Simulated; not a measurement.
# C12H20O4Sn: relaxing the atoms, part 2 of 2

The task, for C12H20O4Sn: 2 runs in a chain (relaxing the atoms).

DFT PBE+D3(BJ), Gaussian basis def2-SVP, and further levels as typed in the inputs.

## Step 3: Relaxing the atoms: PBE0+D3(BJ), Gaussian basis def2-TZVP

It takes the final geometry of step 2.

Contents of input.yaml:

```yaml
relax:
  f_tol: 0.001
  max_steps: 200
crystal:
  periodic: [false, false, false]
  atoms:
    - { symbol: Sn, position_ang: [-1.101e-05, -0.00317739, -0.00013361] }
    - { symbol: O, position_ang: [1.65049407, 1.51424943, -0.12045733] }
    - { symbol: O, position_ang: [1.65591674, -1.51593761, -0.12108472] }
    - { symbol: C, position_ang: [2.89862561, 1.2757238, 0.0413263] }
    - { symbol: C, position_ang: [2.90306797, -1.27333323, 0.0410067] }
    - { symbol: C, position_ang: [3.51193254, 0.0023184, 0.15828355] }
    - { symbol: H, position_ang: [4.60143674, 0.00423091, 0.29629824] }
    - { symbol: C, position_ang: [3.77572291, 2.50925799, 0.09257631] }
    - { symbol: H, position_ang: [3.64274204, 3.08630738, -0.84544122] }
    - { symbol: H, position_ang: [3.4291058, 3.16641091, 0.916214] }
    - { symbol: H, position_ang: [4.84744877, 2.27792297, 0.23157972] }
    - { symbol: C, position_ang: [3.78455045, -2.50376804, 0.09227961] }
    - { symbol: H, position_ang: [3.65102896, -3.08311837, -0.84422202] }
    - { symbol: H, position_ang: [4.85583593, -2.26859717, 0.2282415] }
    - { symbol: H, position_ang: [3.44229177, -3.16045697, 0.91814216] }
    - { symbol: O, position_ang: [-1.65042439, 1.51401274, 0.12042858] }
    - { symbol: O, position_ang: [-1.6559191, -1.51621203, 0.12091613] }
    - { symbol: C, position_ang: [-2.89858122, 1.27549851, -0.04116764] }
    - { symbol: C, position_ang: [-2.90307228, -1.27356611, -0.04107896] }
    - { symbol: C, position_ang: [-3.51191855, 0.00210704, -0.15816809] }
    - { symbol: H, position_ang: [-4.60143803, 0.00404901, -0.29607035] }
    - { symbol: C, position_ang: [-3.77568521, 2.50904184, -0.09227252] }
    - { symbol: H, position_ang: [-3.64241624, 3.08615237, 0.84566445] }
    - { symbol: H, position_ang: [-3.42931376, 3.16613943, -0.91606041] }
    - { symbol: H, position_ang: [-4.84745686, 2.27771189, -0.23094651] }
    - { symbol: C, position_ang: [-3.78458469, -2.50398038, -0.0923716] }
    - { symbol: H, position_ang: [-3.6511711, -3.08329661, 0.84416776] }
    - { symbol: H, position_ang: [-4.85585026, -2.26878278, -0.22843881] }
    - { symbol: H, position_ang: [-3.44225828, -3.16070823, -0.91817281] }
    - { symbol: C, position_ang: [0.17118521, -0.00668881, 2.14195158] }
    - { symbol: H, position_ang: [-0.33881892, 0.89559381, 2.52644536] }
    - { symbol: H, position_ang: [-0.32554635, -0.91804261, 2.52245089] }
    - { symbol: H, position_ang: [1.23962175, 0.00045495, 2.42535054] }
    - { symbol: C, position_ang: [-0.17120308, -0.0063657, -2.14221435] }
    - { symbol: H, position_ang: [-1.23964558, 0.00045198, -2.42557822] }
    - { symbol: H, position_ang: [0.33853489, 0.89601699, -2.526827] }
    - { symbol: H, position_ang: [0.32577275, -0.91762031, -2.5226172] }
basis:
  gaussian: { orbitals: def2-TZVP }
hamiltonian:
  xc: pbe0
  dispersion: d3bj
```

Launch:

```
$ dft run input.yaml --threads 8 --pin off --max-ram 20480MiB --backend cpu --events-out ev --progress --plain --runs-dir out
```

The log of the run, shortened:

```text
Warning: RAYON_NUM_THREADS=8 ignored (pool sized by the plan → 8); use --threads N
[...]
Functional definition: PBE0
[...]
4105 factors; their error is unknown
[...]
mean field -26775.87330633 eV, -983.9951946689 hartree, gradient 1.2e-5 eV, S^2 0.000000; 0 other end points of the search recorded, 0 dependent functions left out
[...]
reference -26775.87336913 eV, -983.9951969768 hartree; 73, 73 occupied and 593, 593 virtual orbitals, 4105 factors
relax step   1: F+E_penalty+E_count = -26776.88075979 eV  Δ(F+E_penalty+E_count) = +0.000e0 eV  max|allowed force component| = 8.324e-1 eV/Å  Δτ_max = 0.0000 Å  (36 SCF iters, accepted)
[...]
relax step  12: F+E_penalty+E_count = -26777.10826400 eV  Δ(F+E_penalty+E_count) = -2.604e-6 eV  max|allowed force component| = 4.235e-3 eV/Å  Δτ_max = 0.0032 Å  (37 SCF iters, accepted)
[...]
Atom 27 at    -5.116263    -1.828671    -0.216810 Å, force    -0.000049     0.000073    -0.000010 eV/Å
Atom 28 at    -3.864130    -2.919936    -0.862350 Å, force     0.000055     0.000020    -0.000089 eV/Å
Atom 29 at     0.183342    -0.567958     2.082867 Å, force     0.000012     0.000088     0.000575 eV/Å
Atom 30 at    -0.609450    -0.015370     2.585515 Å, force     0.000369    -0.000276    -0.000200 eV/Å
Atom 31 at     0.082896    -1.631274     2.296924 Å, force     0.000055     0.000501    -0.000209 eV/Å
Atom 32 at     1.159306    -0.213782     2.413562 Å, force    -0.000455    -0.000213    -0.000162 eV/Å
Atom 33 at    -0.183334    -0.567786    -2.082954 Å, force    -0.000004    -0.000033    -0.000567 eV/Å
Atom 34 at    -1.159335    -0.213675    -2.413611 Å, force     0.000457    -0.000207     0.000187 eV/Å
Atom 35 at     0.609401    -0.015094    -2.585579 Å, force    -0.000363    -0.000278     0.000255 eV/Å
Atom 36 at    -0.082799    -1.631079    -2.297083 Å, force    -0.000054     0.000484     0.000125 eV/Å
Dipole moment:    -0.000035     0.125089     0.000018 e Å
```

It took 23 min on 8 threads of AMD EPYC 7R13 (Zen 3), shared host; peak memory 7.8 GiB.

The steps of the relaxation:

```
step  E - E(step 1) (eV)  largest force component (eV/Å)
   1              0.0000                          0.8324
   2             -0.2104                          0.3083
   3             -0.2257                          0.0498
   4             -0.2265                          0.0423
   5             -0.2273                          0.0147
   6             -0.2273                          0.0065
   7             -0.2273                          0.0074
   8             -0.2274                          0.0135
   9             -0.2274                          0.0145
  10             -0.2275                          0.0093
  11             -0.2275                          0.0038
  12             -0.2275                          0.0042
  13             -0.2275                          0.0031
  14             -0.2275                          0.0024
  15             -0.2276                          0.0083
  16             -0.2275                          0.0594
  17             -0.2277                          0.0162
  18             -0.2278                          0.0489
  19             -0.2281                          0.0464
  20             -0.2292                          0.0991
  21             -0.2301                          0.1026
  22             -0.2321                          0.1195
  23             -0.2311                          0.2616
  24             -0.2351                          0.1009
  25             -0.2378                          0.0834
  26             -0.2395                          0.1349
  27             -0.2416                          0.1464
  28             -0.2431                          0.0838
  29             -0.2442                          0.0448
  30             -0.2453                          0.0318
  31             -0.2463                          0.0657
  32             -0.2466                          0.0280
  33             -0.2467                          0.0177
  34             -0.2468                          0.0089
  35             -0.2468                          0.0072
  36             -0.2468                          0.0061
  37             -0.2468                          0.0043
  38             -0.2468                          0.0024
  39             -0.2468                          0.0033
  40             -0.2468                          0.0027
  41             -0.2468                          0.0029
  42             -0.2468                          0.0021
  43             -0.2468                          0.0015
  44             -0.2468                          0.0012
  45             -0.2468                          0.0006
```

Step 1 is the start. Steps 16, 23 were tried and not accepted.

Before: Bond lengths (14 of 38 bonds, heavy atoms first): Sn1–O2 2.245 Å, Sn1–O3 2.246 Å, O2–C4 1.281 Å, O3–C5 1.281 Å, C4–C6 1.418 Å, C5–C6 1.418 Å, C4–C8 1.514 Å, C5–C12 1.514 Å, Sn1–O16 2.245 Å, Sn1–O17 2.246 Å, O16–C18 1.281 Å, O17–C19 1.281 Å, C18–C20 1.418 Å, C19–C20 1.418 Å. Angles (14 of 73 angles, heavy atoms first): Sn1–O2–C4 125.7°, O2–Sn1–O3 84.9°, O2–Sn1–O16 95.0°, O2–Sn1–O17 179.8°, O2–Sn1–C30 89.8°, O2–Sn1–C34 90.4°, O3–Sn1–O16 179.8°, O3–Sn1–O17 95.3°, O3–Sn1–C30 89.6°, O3–Sn1–C34 90.2°, O16–Sn1–O17 84.9°, O16–Sn1–C30 90.4°, O16–Sn1–C34 89.8°, O17–Sn1–C30 90.2°.

After: Bond lengths (14 of 38 bonds, heavy atoms first): Sn1–O2 2.148 Å, Sn1–O3 2.273 Å, O2–C4 1.270 Å, O3–C5 1.257 Å, C4–C6 1.394 Å, C5–C6 1.407 Å, C4–C8 1.500 Å, C5–C12 1.502 Å, Sn1–O16 2.148 Å, Sn1–O17 2.273 Å, O16–C18 1.270 Å, O17–C19 1.257 Å, C18–C20 1.394 Å, C19–C20 1.407 Å. Angles (14 of 73 angles, heavy atoms first): Sn1–O2–C4 128.9°, O2–Sn1–O3 82.7°, O2–Sn1–O16 81.9°, O2–Sn1–O17 164.6°, O2–Sn1–C30 95.5°, O2–Sn1–C34 96.3°, O3–Sn1–O16 164.6°, O3–Sn1–O17 112.7°, O3–Sn1–C30 85.7°, O3–Sn1–C34 85.6°, O16–Sn1–O17 82.7°, O16–Sn1–C30 96.3°, O16–Sn1–C34 95.5°, O17–Sn1–C30 85.6°.

## Step 4: The runs side by side

The summary covers parts 1 to 2.

```
step                                  level  energy (eV)  charge  2S+1 typed  ⟨S²⟩  dipole (D)     time
   2    PBE+D3(BJ), Gaussian basis def2-SVP   -26752.054       0           1  0.00        0.00  5.1 min
   3  PBE0+D3(BJ), Gaussian basis def2-TZVP   -26777.128       0           1  0.00        0.60   23 min
```

Totals of different systems or levels have different zeros; only balanced differences at one level mean anything.

What this shows: The rows set the runs side by side; convergence of the settings was not tested in this session.
